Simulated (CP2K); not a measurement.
**CH4Cl2SSn (SMILES [CH3][Sn]([SH])([Cl])[Cl]): GFN2-xTB**

Aim: the vertical electron affinity of CH4Cl2SSn at GFN2-xTB, from 2 runs. 

The calculation is run with CP2K 2026.2.

1 further run of the same task is left out (set aside as unsound or not needed).

## 1. The structure to begin with

CH4Cl2SSn has 9 atoms, charge 0, and is taken as a singlet. SMILES: `[CH3][Sn]([SH])([Cl])[Cl]`. Geometry: a rough force-field guess. This is one conformer, not always the lowest.

Bond lengths: C1–Sn2 2.112 Å, Sn2–S3 2.385 Å, Sn2–Cl4 2.353 Å, Sn2–Cl5 2.350 Å, C1–H6 1.061 Å, C1–H7 1.153 Å, C1–H8 1.109 Å, S3–H9 1.456 Å. Some angles: C1–Sn2–S3 107.5°, C1–Sn2–Cl4 111.7°, C1–Sn2–Cl5 110.9°, S3–Sn2–Cl4 108.3°, S3–Sn2–Cl5 109.9°, Cl4–Sn2–Cl5 108.5°, Sn2–C1–H6 112.8°, Sn2–C1–H7 107.4°, Sn2–C1–H8 109.0°, Sn2–S3–H9 93.6°.

## 2. Energy and gradient at GFN2-xTB

File molecule.xyz:

```xyz
9

C     -1.291900    -0.261000     0.306900
Sn     0.540200     0.240300    -0.616500
S      2.259200    -0.988900     0.490000
Cl     0.557100    -0.350500    -2.894100
Cl     0.965100     2.544900    -0.439400
H     -1.539000    -1.287800     0.201800
H     -2.118100     0.354500    -0.210900
H     -1.270800     0.082700     1.360900
H      1.986600    -0.380500     1.784200
```

File calc.inp:

```
&GLOBAL
  PROJECT calc
  RUN_TYPE ENERGY_FORCE
  PRINT_LEVEL MEDIUM
&END GLOBAL

&FORCE_EVAL
  METHOD Quickstep
  &DFT
    &QS
      METHOD XTB
      EPS_DEFAULT 1.0E-10
      &XTB
        GFN_TYPE TBLITE
        &TBLITE
          METHOD GFN2
        &END TBLITE
        CHECK_ATOMIC_CHARGES F
      &END XTB
    &END QS
    ! isolated system
    &POISSON
      PERIODIC NONE
      POISSON_SOLVER ANALYTIC
    &END POISSON
    ! self-consistent field
    &SCF
      SCF_GUESS ATOMIC
      EPS_SCF 1.0E-06
      MAX_SCF 150
      ADDED_MOS 2
      &DIAGONALIZATION
        ALGORITHM STANDARD
      &END DIAGONALIZATION
      &MIXING
        METHOD DIRECT_P_MIXING
        ALPHA 0.4
      &END MIXING
      &SMEAR ON
        METHOD FERMI_DIRAC
        ELECTRONIC_TEMPERATURE [K] 300
      &END SMEAR
    &END SCF
    ! extra output
    &PRINT
      &MOMENTS
        PERIODIC F
        REFERENCE COM
        MAX_MOMENT 1
      &END MOMENTS
      &MO ON
        ENERGIES T
        OCCUPATION_NUMBERS T
        NDIGITS 6
        &EACH
          QS_SCF 0
        &END EACH
        ADD_LAST NUMERIC
      &END MO
      &HIRSHFELD OFF
      &END HIRSHFELD
    &END PRINT
  &END DFT
  ! atoms, cell and kinds
  &SUBSYS
    ! box in angstrom
    &CELL
      ABC 12.4 11.8 12.7
      PERIODIC NONE
    &END CELL
    &TOPOLOGY
      COORD_FILE_NAME molecule.xyz
      COORD_FILE_FORMAT XYZ
      &CENTER_COORDINATES
      &END CENTER_COORDINATES
    &END TOPOLOGY
  &END SUBSYS
  ! extra output
  &PRINT
    &FORCES ON
    &END FORCES
  &END PRINT
&END FORCE_EVAL
```

On the command line:

```sh
$ OMP_NUM_THREADS=1 cp2k.psmp calc.inp > calc.out
```

Standard output:

```text
CP2K| version string:                                       CP2K version 2026.2
[...]
 GLOBAL| Method name                                                        CP2K
[...]
 GLOBAL| Run type                                                   ENERGY_FORCE
[...]
                             - Atoms:                                          9
[...]
                             - Spherical basis functions:                     44
[...]
 Number of electrons:                                                         32
[...]
  *** SCF run converged in    28 steps ***
[...]
  Fermi energy:                                                -0.35055569827421
[...]
 TB_DIPOLE| Moment [Debye]         -2.66292662      -1.04320030       3.01286518
 TB_DIPOLE| Derivative [a.u.]       0.00000000       0.00000000       0.00000000
[...]
 ENERGY| Total FORCE_EVAL ( QS ) energy [hartree]            -18.707972212845380
 FORCES| Atomic forces [hartree/bohr]
 FORCES|   Atom     x               y               z               |f|
 FORCES|      1 -4.49342788E-02  3.72124062E-02  5.13881386E-03   5.85684214E-02
 FORCES|      2  1.43981723E-02  7.08671304E-03 -1.73431802E-02   2.36286852E-02
 FORCES|      3  1.93709406E-03  1.04651060E-02  3.45321344E-02   3.61350119E-02
 FORCES|      4 -2.93184350E-05  2.63091033E-03  6.66599715E-03   7.16645426E-03
 FORCES|      5 -7.86611635E-04 -3.83526743E-03 -6.88001464E-04   3.97509499E-03
 FORCES|      6 -3.18958018E-04 -1.36857789E-02  1.28405576E-03   1.37495847E-02
 FORCES|      7  2.23425033E-02 -1.73212177E-02  1.36742568E-02   3.14037790E-02
 FORCES|      8  5.29120848E-04 -8.26944340E-03 -1.18902293E-02   1.44927988E-02
 FORCES|      9  6.86227631E-03 -1.42834281E-02 -3.13738471E-02   3.51486192E-02
 FORCES| Sum     5.46437895E-17 -4.85722573E-17  3.46944695E-17
 FORCES| Total atomic force                                       8.09253615E-17
[...]
```

Wall time 0.26 s (1 thread of Arm Neoverse V2, shared host).

## 3. The doublet anion

molecule.xyz is that of step 2.

File run.inp:

```
&GLOBAL
    PROJECT_NAME run
    RUN_TYPE ENERGY_FORCE
    PRINT_LEVEL MEDIUM
&END GLOBAL
&FORCE_EVAL
    METHOD QS
    &DFT
        CHARGE -1
        MULTIPLICITY 2
        UNRESTRICTED_KOHN_SHAM T
        &QS
            METHOD XTB
            EPS_DEFAULT 1.0E-10
            &XTB
                GFN_TYPE TBLITE
                &TBLITE
                    METHOD GFN2
                &END TBLITE
                CHECK_ATOMIC_CHARGES F
            &END XTB
        &END QS
        &POISSON
            PERIODIC NONE
            POISSON_SOLVER ANALYTIC
        &END POISSON
        &SCF
            SCF_GUESS ATOMIC
            EPS_SCF 1.0E-06
            MAX_SCF 150
            ADDED_MOS 8
            &DIAGONALIZATION
                ALGORITHM STANDARD
            &END DIAGONALIZATION
            &MIXING
                METHOD DIRECT_P_MIXING
                ALPHA 0.4
            &END MIXING
        &END SCF
        &PRINT
            &MOMENTS
                PERIODIC F
                REFERENCE COM
                MAX_MOMENT 1
            &END MOMENTS
            &MO ON
                ENERGIES T
                OCCUPATION_NUMBERS T
                NDIGITS 6
                &EACH
                    QS_SCF 0
                &END EACH
                ADD_LAST NUMERIC
            &END MO
            &HIRSHFELD OFF
            &END HIRSHFELD
        &END PRINT
    &END DFT
    &SUBSYS
        &CELL
            ABC [angstrom] 12.4 11.8 12.7
            PERIODIC NONE
        &END CELL
        &TOPOLOGY
            COORD_FILE_NAME molecule.xyz
            COORD_FILE_FORMAT XYZ
            &CENTER_COORDINATES
            &END CENTER_COORDINATES
        &END TOPOLOGY
    &END SUBSYS
    &PRINT
        &FORCES ON
        &END FORCES
    &END PRINT
&END FORCE_EVAL
```

On the command line:

```sh
$ OMP_NUM_THREADS=1 cp2k.psmp -i run.inp -o run.out
```

Standard output:

```text
CP2K| version string:                                       CP2K version 2026.2
[...]
 GLOBAL| Method name                                                        CP2K
[...]
 GLOBAL| Run type                                                   ENERGY_FORCE
[...]
                             - Atoms:                                          9
[...]
                             - Spherical basis functions:                     44
[...]
 Number of electrons:                                                         17
[...]
  *** SCF run converged in    24 steps ***
[...]
  Fermi energy:                                                -0.15089092574199
[...]
 TB_DIPOLE| Moment [Debye]         -1.99459613      -0.39475931       1.68001121
 TB_DIPOLE| Derivative [a.u.]       0.00000000       0.00000000       0.00000000
[...]
 ENERGY| Total FORCE_EVAL ( QS ) energy [hartree]            -18.944959273472833
 FORCES| Atomic forces [hartree/bohr]
 FORCES|   Atom     x               y               z               |f|
 FORCES|      1 -7.22219631E-02  2.63099748E-02  2.07625672E-02   7.96197898E-02
 FORCES|      2  2.48044029E-02  1.06331102E-02 -2.13046739E-02   3.43832890E-02
 FORCES|      3  2.72921338E-02 -1.13822695E-02  5.61385775E-02   6.34504256E-02
 FORCES|      4 -2.16375791E-03 -1.02131256E-02 -3.42935951E-02   3.58474608E-02
 FORCES|      5  4.69741657E-03  3.97571790E-02  4.85442616E-03   4.03269694E-02
 FORCES|      6 -4.61860689E-03 -1.38829025E-02  4.08744942E-03   1.51912394E-02
 FORCES|      7  1.93592186E-02 -1.74269487E-02  1.45395163E-02   2.98307797E-02
 FORCES|      8 -3.00671692E-03 -9.56017923E-03 -1.02652628E-02   1.43461840E-02
 FORCES|      9  5.85787294E-03 -1.42348384E-02 -3.45190049E-02   3.77955950E-02
 FORCES| Sum    -4.07660017E-17  1.73472348E-18  1.17961196E-16
 FORCES| Total atomic force                                       1.24818749E-16
[...]
```

It took 0.28 s on 1 thread of Arm Neoverse V2, shared host.

## 4. Summary of results

Level: GFN2-xTB.

| quantity | value |
| --- | --- |
| singlet CH4Cl2SSn: total energy | -18.70797 Eh |
| singlet CH4Cl2SSn: dipole moment (from atomic charges alone) | 4.15 D |
| singlet CH4Cl2SSn: HOMO energy | -10.93 eV |
| singlet CH4Cl2SSn: LUMO energy | -8.66 eV |
| singlet CH4Cl2SSn: HOMO–LUMO gap | 2.27 eV |
| singlet CH4Cl2SSn: largest force on an atom | 3.012 eV/Å |
| doublet anion: total energy | -18.94496 Eh |
| doublet anion: HOMO energy (highest over α and β) | -4.24 eV |
| doublet anion: LUMO energy (lowest over α and β) | -3.97 eV |
| doublet anion: largest force on an atom | 4.094 eV/Å |
| vertical electron affinity (to the doublet anion) | 6.449 eV |

**Reading.** At fixed nuclei the extra electron is bound by 6.45 eV (622 kJ/mol). The largest force (singlet CH4Cl2SSn) is 3.01 eV/Å: the shape isn't a stationary point for this species at this level. A minimal valence basis can't be trusted even for the sign of an electron affinity. xTB total energies overstate such differences by several eV unless an empirical shift is taken off; none is applied here. The dipole (singlet CH4Cl2SSn) comes from point charges on the atoms alone, without atomic dipoles, so it is partial.
